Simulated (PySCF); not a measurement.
# In(CO)Cl3: geometry, NMR shifts and electronic excitations

What NMR shifts and electronic excitations should In(CO)Cl3 (`[O+]#[C-]->[In]([Cl])([Cl])[Cl]`) show?

Computed with PySCF 2.14.0, with density-fitted response routines of our own, on a single molecule in the gas phase. Atoms are numbered from 0 throughout.

### 1 The starting structure

6 atoms, charge 0, multiplicity 1; geometry from: GFN2-xTB.

Bonds of the start (Å): In0–C1 2.55, In0–Cl3 2.31, In0–Cl4 2.29, In0–Cl5 2.31, C1–O2 1.12.

### 2 Optimising the geometry at PBE0-D3(BJ)/def2-SVP

Job settings and geometry (Å):

```
{"job": {"xc": "PBE0", "basis": "def2-SVP", "d3": "d3bj", "grid": 1, "maxiter": 40, "kind": "geom"}, "charge": 0, "multiplicity": 1}
In    -0.096150     0.274060    -0.862070
C     -0.106970    -0.047360     1.670340
O      0.333600    -0.861060     2.296860
Cl     2.162050     0.338710    -0.394190
Cl    -1.031230     2.003380    -2.034060
Cl    -1.261300    -1.707720    -0.676870
```

Standard output:

```text
step   0  E = -1683.10130847  max force = 0.016930
step   1  E = -1683.10519580  max force = 0.005112
step   2  E = -1683.10717084  max force = 0.006881
step   3  E = -1683.10926432  max force = 0.005118
step   4  E = -1683.11068908  max force = 0.002803
step   5  E = -1683.11126500  max force = 0.006320
step   6  E = -1683.11182782  max force = 0.003622
step   7  E = -1683.11203337  max force = 0.002179
step   8  E = -1683.10799058  max force = 0.092477
step   9  E = -1683.11194773  max force = 0.003932
step  10  E = -1683.11213239  max force = 0.001132
step  11  E = -1683.11213689  max force = 0.002245
step  12  E = -1683.11213859  max force = 0.000549
step  13  E = -1683.11213158  max force = 0.000558
step  14  E = -1683.11212769  max force = 0.000538
step  15  E = -1683.11212612  max force = 0.000520
step  16  E = -1683.11212537  max force = 0.000510
step  17  E = -1683.11212500  max force = 0.000515
step  18  E = -1683.11212480  max force = 0.000511
step  19  E = -1683.11212467  max force = 0.000512
step  20  E = -1683.11212452  max force = 0.000513
step  21  E = -1683.11212439  max force = 0.000513
step  22  E = -1683.11212425  max force = 0.000510
step  23  E = -1683.11212411  max force = 0.000510
step  24  E = -1683.11212398  max force = 0.000511
step  25  E = -1683.11212383  max force = 0.000511
step  26  E = -1683.11212369  max force = 0.000509
step  27  E = -1683.11212355  max force = 0.000509
step  28  E = -1683.11212342  max force = 0.000509
step  29  E = -1683.11212327  max force = 0.000507
step  30  E = -1683.11212314  max force = 0.000506
step  31  E = -1683.11212299  max force = 0.000510
step  32  E = -1683.11212285  max force = 0.000508
step  33  E = -1683.11212271  max force = 0.000507
step  34  E = -1683.11212258  max force = 0.000506
step  35  E = -1683.11212243  max force = 0.000509
step  36  E = -1683.11212229  max force = 0.000506
step  37  E = -1683.11212215  max force = 0.000506
step  38  E = -1683.11212201  max force = 0.000506
step  39  E = -1683.11212188  max force = 0.000505
step  40  E = -1683.11212173  max force = 0.000503
optimisation not converged
```

Wall time 4.9 min (1 thread, shared host).

Along the way: (not every step is listed) (the energy doesn't fall at every step)

```
step  energy from step 0 (eV)  largest force component (eV/Å)
   0                   0.0000                          0.8706
   1                  -0.1058                          0.2629
   2                  -0.1595                          0.3538
   3                  -0.2165                          0.2632
   4                  -0.2553                          0.1441
   5                  -0.2709                          0.3250
   6                  -0.2862                          0.1863
   7                  -0.2918                          0.1120
   8                  -0.1818                          4.7554
  10                  -0.2945                          0.0582
  12                  -0.2947                          0.0282
  14                  -0.2944                          0.0277
  16                  -0.2943                          0.0262
  18                  -0.2943                          0.0263
  20                  -0.2943                          0.0264
  22                  -0.2943                          0.0262
  24                  -0.2943                          0.0263
  26                  -0.2943                          0.0262
  28                  -0.2943                          0.0262
  30                  -0.2943                          0.0260
  32                  -0.2943                          0.0261
  34                  -0.2943                          0.0260
  35                  -0.2943                          0.0262
  36                  -0.2943                          0.0260
  37                  -0.2943                          0.0260
  38                  -0.2943                          0.0260
  39                  -0.2942                          0.0260
  40                  -0.2942                          0.0259
```

Distances of close pairs at the start and the end, largest changes first:

```
   bond  before (Å)  after (Å)  change (Å)
In0–Cl4       2.289      2.332      +0.044
In0–Cl5       2.306      2.330      +0.024
 In0–C1       2.553      2.576      +0.024
In0–Cl3       2.307      2.329      +0.022
  C1–O2       1.117      1.122      +0.004
```

The final coordinates are the input of the step that follows.

The optimisation stopped before it met its thresholds, so this geometry is not quite a stationary point, and what follows inherits that.

```
                         at the end point                value
  point group (found at 0.08 Å tolerance)                   C1
rotational constants (GHz, main isotopes)  0.943, 0.903, 0.845
                        dipole moment (D)                 2.72
```

### 3 NMR shieldings: PBE0/def2-TZVP+pcSseg-1

Job settings and geometry (Å):

```
{"job": {"kind": "nmr", "xc": "PBE0", "basis": {"default": "pcSseg-1", "In": "def2-TZVP"}}, "charge": 0, "multiplicity": 1}
In     0.111484    -0.150463    -0.940644
C     -0.152425     0.192305     1.599208
O     -0.342642     0.413792     2.682045
Cl     2.426373     0.060197    -1.081653
Cl    -1.184129     1.753536    -1.309641
Cl    -0.858661    -2.269356    -0.949305
```

Method: GIAO PBE0/pcSseg-1 In:def2-TZVP NMR shielding, scalar relativity only through core potentials, gas phase.

Standard output:

```text
coarse grid: 37400 points
cycle   1  E = -1682.6324131552  dE = -3.142e+01  |g| = 2.101e+00  |ddm| = 4.551e+01
cycle   2  E = -1675.8238763549  dE =  6.809e+00  |g| = 6.508e+00  |ddm| = 8.037e+00
cycle   3  E = -1683.4577203593  dE = -7.634e+00  |g| = 7.395e-01  |ddm| = 3.720e+00
cycle   4  E = -1683.5193528874  dE = -6.163e-02  |g| = 5.682e-01  |ddm| = 1.054e+00
cycle   5  E = -1683.5694112387  dE = -5.006e-02  |g| = 1.616e-01  |ddm| = 2.853e-01
cycle   6  E = -1683.5746064583  dE = -5.195e-03  |g| = 4.690e-02  |ddm| = 1.561e-01
cycle   7  E = -1683.5750688723  dE = -4.624e-04  |g| = 8.978e-03  |ddm| = 5.676e-02
cycle   8  E = -1683.5750847694  dE = -1.590e-05  |g| = 1.958e-03  |ddm| = 1.132e-02
cycle   9  E = -1683.5750855145  dE = -7.451e-07  |g| = 3.684e-04  |ddm| = 1.711e-03
final grid: 71704 points
cycle  10  E = -1683.5750054545  dE = -6.537e-08  |g| = 3.821e-04  |ddm| = 1.153e-03
cycle  11  E = -1683.5750054304  dE =  2.405e-08  |g| = 5.303e-04  |ddm| = 6.817e-04
cycle  12  E = -1683.5750054806  dE = -5.024e-08  |g| = 1.561e-04  |ddm| = 3.556e-04
cycle  13  E = -1683.5750054851  dE = -4.444e-09  |g| = 1.353e-05  |ddm| = 9.107e-05
cycle  14  E = -1683.5750054851  dE = -3.547e-11  |g| = 2.865e-06  |ddm| = 1.728e-05
converged SCF energy = -1683.5750054851

GIAO shielding tensors (ppm)
atom      isotropic    diamagn.    paramagn.     s11        s22        s33       span
  0 In         nan         nan         nan        nan        nan        nan        nan
  1 C        4.477     260.036    -255.559   -132.173   -131.943    277.548    409.721
  2 O      -69.475     400.702    -470.178   -303.576   -296.249    391.398    694.974
  3 Cl     927.327    1147.254    -219.927    821.046    889.885   1071.049    250.003
  4 Cl     911.495    1147.453    -235.957    797.867    883.233   1053.387    255.520
  5 Cl     924.911    1147.278    -222.366    812.838    894.584   1067.311    254.473
```

It took 18 s on 1 thread, shared host.

The references, computed at this level on geometries of the same kind, shield at (ppm): ¹³C TMS 184.4, ¹⁷O H2O 334.6, ³⁵Cl HCl 943. Their shielding less the atom's gives the shift. The references are single molecules in the gas phase, so shifts against H2O, NH3 or PH3 are not on the usual liquid scales. Atoms listed in one row are averaged.

```
        atoms             environment  σ (ppm)  δ (ppm)
           C1  carbon bonded to In, O      4.5    179.9
           O2      oxygen bonded to C    -69.5    404.0
Cl3, Cl4, Cl5   chlorine bonded to In      921       22
```

Atoms past Kr carry core potentials, so their printed shieldings have no meaning and are left out of the table.

Charges from the same density, by scheme (e):

```
        atoms  Mulliken  ESP fit
          In0      0.85     0.65
           C1      0.21     0.16
           O2     -0.10     0.00
Cl3, Cl4, Cl5     -0.32    -0.27
```

Mayer bond orders: In0–C1 0.21, In0–Cl3 0.99, In0–Cl4 0.98, In0–Cl5 0.99, C1–O2 2.48.

With diffuse functions Mulliken charges and Mayer bond orders lose their meaning; the other schemes are steadier.

### 4 Excited states and response: wB97X-D/def2-SVPD

Job settings and geometry (Å):

```
{"job": {"kind": "uv", "xc": "wB97X-D", "basis": "def2-SVPD", "ip": true, "nstates": 10}, "charge": 0, "multiplicity": 1}
In     0.111484    -0.150463    -0.940644
C     -0.152425     0.192305     1.599208
O     -0.342642     0.413792     2.682045
Cl     2.426373     0.060197    -1.081653
Cl    -1.184129     1.753536    -1.309641
Cl    -0.858661    -2.269356    -0.949305
```

Level: TDDFT wB97X-D/def2-SVPD, vertical, gas phase, core orbitals frozen in the response.

Standard output:

```text
coarse grid: 37400 points
cycle   1  E = -1682.9442251973  dE = -2.070e+01  |g| = 1.862e+00  |ddm| = 1.444e+01
cycle   2  E = -1683.2368126210  dE = -2.926e-01  |g| = 1.590e+00  |ddm| = 1.030e+01
cycle   3  E = -1683.7164574263  dE = -4.796e-01  |g| = 1.626e-01  |ddm| = 2.880e+00
cycle   4  E = -1683.7180212733  dE = -1.564e-03  |g| = 1.560e-01  |ddm| = 2.644e-01
cycle   5  E = -1683.7221246734  dE = -4.103e-03  |g| = 2.899e-02  |ddm| = 1.447e-01
cycle   6  E = -1683.7223314826  dE = -2.068e-04  |g| = 4.978e-03  |ddm| = 3.656e-02
cycle   7  E = -1683.7223440084  dE = -1.253e-05  |g| = 8.770e-04  |ddm| = 1.619e-02
cycle   8  E = -1683.7223445311  dE = -5.226e-07  |g| = 2.347e-04  |ddm| = 3.091e-03
final grid: 71704 points
cycle   9  E = -1683.7236995840  dE = -9.508e-06  |g| = 1.943e-03  |ddm| = 1.325e-02
cycle  10  E = -1683.7236998848  dE = -3.008e-07  |g| = 1.519e-03  |ddm| = 5.818e-03
cycle  11  E = -1683.7237003833  dE = -4.985e-07  |g| = 2.748e-04  |ddm| = 2.806e-03
cycle  12  E = -1683.7237003978  dE = -1.452e-08  |g| = 8.533e-05  |ddm| = 2.653e-04
cycle  13  E = -1683.7237003998  dE = -1.920e-09  |g| = 2.760e-05  |ddm| = 1.229e-04
cycle  14  E = -1683.7237004001  dE = -3.838e-10  |g| = 4.246e-06  |ddm| = 8.454e-05
converged SCF energy = -1683.7237004001

Static polarisability (au): isotropic 88.367, principal 79.932 92.209 92.960

Singlet excitations
state   eV       nm        f      main configurations
  1   5.5125    224.9   0.00019   H->L 0.93
  2   5.6770    218.4   0.00034   H-3->L 0.88
  3   5.6969    217.6   0.00042   H-4->L 0.91
  4   5.7358    216.2   0.06812   H-1->L 0.78
  5   5.7486    215.7   0.06791   H-2->L 0.80, H-1->L 0.09
  6   5.9764    207.5   0.05420   H-5->L 0.93
  7   6.6139    187.5   0.00060   H->L+1 0.57, H->L+2 0.20
  8   6.6341    186.9   0.00042   H->L+2 0.47, H->L+1 0.26, H-2->L+2 0.15
  9   6.7002    185.0   0.00083   H-4->L+1 0.46, H-3->L+1 0.24, H-2->L+1 0.13
 10   6.7201    184.5   0.00342   H-1->L+1 0.34, H-4->L+2 0.17, H-1->L+2 0.12

Triplet excitations (Tamm-Dancoff, eV): 5.1734 5.2287 5.2420 5.3552
Vertical ionisation energy (delta-SCF) = 11.5405 eV
Vertical electron affinity (delta-SCF) = 0.8800 eV
```

Run time: 3.2 min. Hardware: 1 thread, shared host.

Frontier orbitals and where they lie:

```
orbital      eV                         atoms
 HOMO−3  -11.31  Cl3 54 %, Cl4 25 %, Cl5 15 %
 HOMO−2  -11.24  Cl3 37 %, Cl4 35 %, Cl5 20 %
 HOMO−1  -11.23  Cl5 50 %, Cl4 25 %, Cl3 17 %
   HOMO  -11.12  Cl3 43 %, Cl4 36 %, Cl5 21 %
   LUMO   -1.02  In0 35 %, Cl4 20 %, Cl5 19 %
 LUMO+1   -0.77     C1 55 %, O2 34 %, In0 6 %
 LUMO+2   -0.72     C1 54 %, O2 33 %, In0 6 %
```

With each of the 10 states as a Gaussian band of 0.4 eV half-width at 1/e, the curve within the window shown has maxima at 214 nm (ε 7,200) L/(mol cm). Beyond the last state computed it falls off for lack of states. The curve at chosen wavelengths:

nm, ε (L/mol/cm) and a bar:
```
      177        115 
      180        175 
      183        242 #
      186        334 #
      189        502 ##
      192        832 ###
      195       1408 ######
      198       2276 #########
      201       3401 ##############
      204       4656 ###################
      207       5842 ########################
      210       6744 ############################
      213       7197 ##############################
      216       7135 ##############################
      219       6601 ###########################
      222       5725 ########################
      225       4674 ###################
      228       3607 ###############
      231       2641 ###########
      234       1841 #######
      237       1227 #####
      240        784 ###
      243        482 ##
      246        286 #
      249        164 
      252         91
```

Ground-state properties from the same run:

```
           property  computed
  dipole moment (D)      2.63
polarisability (Å³)     13.09
 HOMO–LUMO gap (eV)     10.10
      −ε(HOMO) (eV)     11.12
```

### 5 Shielding tensors: wB97X-D/def2-TZVP+pcSseg-1

Job settings and geometry (Å):

```
{"job": {"kind": "nmr", "xc": "wB97X-D", "basis": {"default": "pcSseg-1", "In": "def2-TZVP"}, "pop": false}, "charge": 0, "multiplicity": 1}
In     0.111484    -0.150463    -0.940644
C     -0.152425     0.192305     1.599208
O     -0.342642     0.413792     2.682045
Cl     2.426373     0.060197    -1.081653
Cl    -1.184129     1.753536    -1.309641
Cl    -0.858661    -2.269356    -0.949305
```

Level: GIAO wB97X-D/pcSseg-1 In:def2-TZVP NMR shielding, scalar relativity only through core potentials, gas phase.

Standard output:

```text
coarse grid: 37400 points
cycle   1  E = -1683.5087240173  dE = -3.190e+01  |g| = 1.822e+00  |ddm| = 4.564e+01
cycle   2  E = -1683.6196554992  dE = -1.109e-01  |g| = 1.895e+00  |ddm| = 5.904e+00
cycle   3  E = -1684.1621017087  dE = -5.424e-01  |g| = 1.899e-01  |ddm| = 1.971e+00
cycle   4  E = -1684.1631098912  dE = -1.008e-03  |g| = 1.860e-01  |ddm| = 1.900e-01
cycle   5  E = -1684.1687325453  dE = -5.623e-03  |g| = 2.735e-02  |ddm| = 9.928e-02
cycle   6  E = -1684.1688880378  dE = -1.555e-04  |g| = 4.865e-03  |ddm| = 2.848e-02
cycle   7  E = -1684.1688990165  dE = -1.098e-05  |g| = 1.100e-03  |ddm| = 1.387e-02
cycle   8  E = -1684.1688996578  dE = -6.413e-07  |g| = 2.945e-04  |ddm| = 2.883e-03
final grid: 71704 points
cycle   9  E = -1684.1708935503  dE = -1.255e-05  |g| = 2.372e-03  |ddm| = 2.543e-02
cycle  10  E = -1684.1708938167  dE = -2.664e-07  |g| = 1.985e-03  |ddm| = 4.596e-03
cycle  11  E = -1684.1708944510  dE = -6.342e-07  |g| = 1.397e-04  |ddm| = 2.951e-03
cycle  12  E = -1684.1708944556  dE = -4.605e-09  |g| = 8.874e-05  |ddm| = 1.915e-04
cycle  13  E = -1684.1708944571  dE = -1.506e-09  |g| = 4.277e-05  |ddm| = 1.070e-04
cycle  14  E = -1684.1708944575  dE = -4.184e-10  |g| = 4.976e-06  |ddm| = 5.143e-05
converged SCF energy = -1684.1708944575

GIAO shielding tensors (ppm)
atom      isotropic    diamagn.    paramagn.     s11        s22        s33       span
  0 In         nan         nan         nan        nan        nan        nan        nan
  1 C        4.554     260.290    -255.736   -132.739   -132.536    278.938    411.676
  2 O      -69.914     401.071    -470.985   -306.348   -299.531    396.139    702.487
  3 Cl     946.627    1147.474    -200.847    846.191    918.562   1075.129    228.938
  4 Cl     933.291    1147.698    -214.407    824.958    913.971   1060.944    235.986
  5 Cl     944.840    1147.504    -202.664    838.502    923.782   1072.237    233.734
```

Run time: 31 s. Hardware: 1 thread, shared host.

This run: δ C1 180.0, O2 403.1, Cl3 -2 ppm (means over like atoms).

### 6 Comparing the runs: NMR shifts

Shifts (ppm), means over like atoms, with basis size and wall time:

```
                       run     C1     O2  Cl3  functions  time
   PBE0/def2-TZVP+pcSseg-1  179.9  404.0   22        156  18 s
wB97X-D/def2-TZVP+pcSseg-1  180.0  403.1   -2        156  31 s
```

### 7 What came out

```
                                         quantity                        value
                                      point group                           C1
             rotational constants (main isotopes)         0.94, 0.90, 0.84 GHz
 ¹³C shifts against TMS (PBE0/def2-TZVP+pcSseg-1)                    179.9 ppm
 ¹⁷O shifts against H2O (PBE0/def2-TZVP+pcSseg-1)                    404.0 ppm
³⁵Cl shifts against HCl (PBE0/def2-TZVP+pcSseg-1)                       22 ppm
               lowest singlet (wB97X-D/def2-SVPD)  5.51 eV (225 nm), f = 0.000
         brightest single state of those computed  state 4, 5.74 eV, f = 0.068
                                   lowest triplet                      5.17 eV
                vertical ionisation energy (ΔSCF)                     11.54 eV
                vertical electron affinity (ΔSCF)                      0.88 eV
                        range of the shift of Cl3                 -2 to 22 ppm
```

**Reading.** The optimisation took 40 steps and gained 0.294 eV; among the bonded pairs, In0–Cl4 changed most, from 2.289 to 2.332 Å. No frequency check was run at this level, so the end point may be a saddle. At PBE0/def2-TZVP+pcSseg-1: The largest span, 695 ppm, is at O2, where the paramagnetic term is -470 ppm. The first singlet state (HOMO→LUMO 0.93) lies at 5.51 eV and is dark; of the 10 states computed, the strongest absorption comes from states 4 to 5 together at 5.74 eV. The lowest triplet lies 0.34 eV below the lowest singlet (triplets in Tamm-Dancoff, singlets in full TDDFT). Spin-orbit coupling, left out, mixes singlets and triplets in elements this heavy. The orbital energy would give 11.12 eV for ionisation, ΔSCF gives 11.54 eV. Across the 2 runs the shift of Cl3 (with its like atoms) moves most, between -2 (wB97X-D/def2-TZVP+pcSseg-1) and 22 ppm (PBE0/def2-TZVP+pcSseg-1). Spin-orbit coupling is left out, which matters for shieldings and couplings at and beside the heavy atoms.
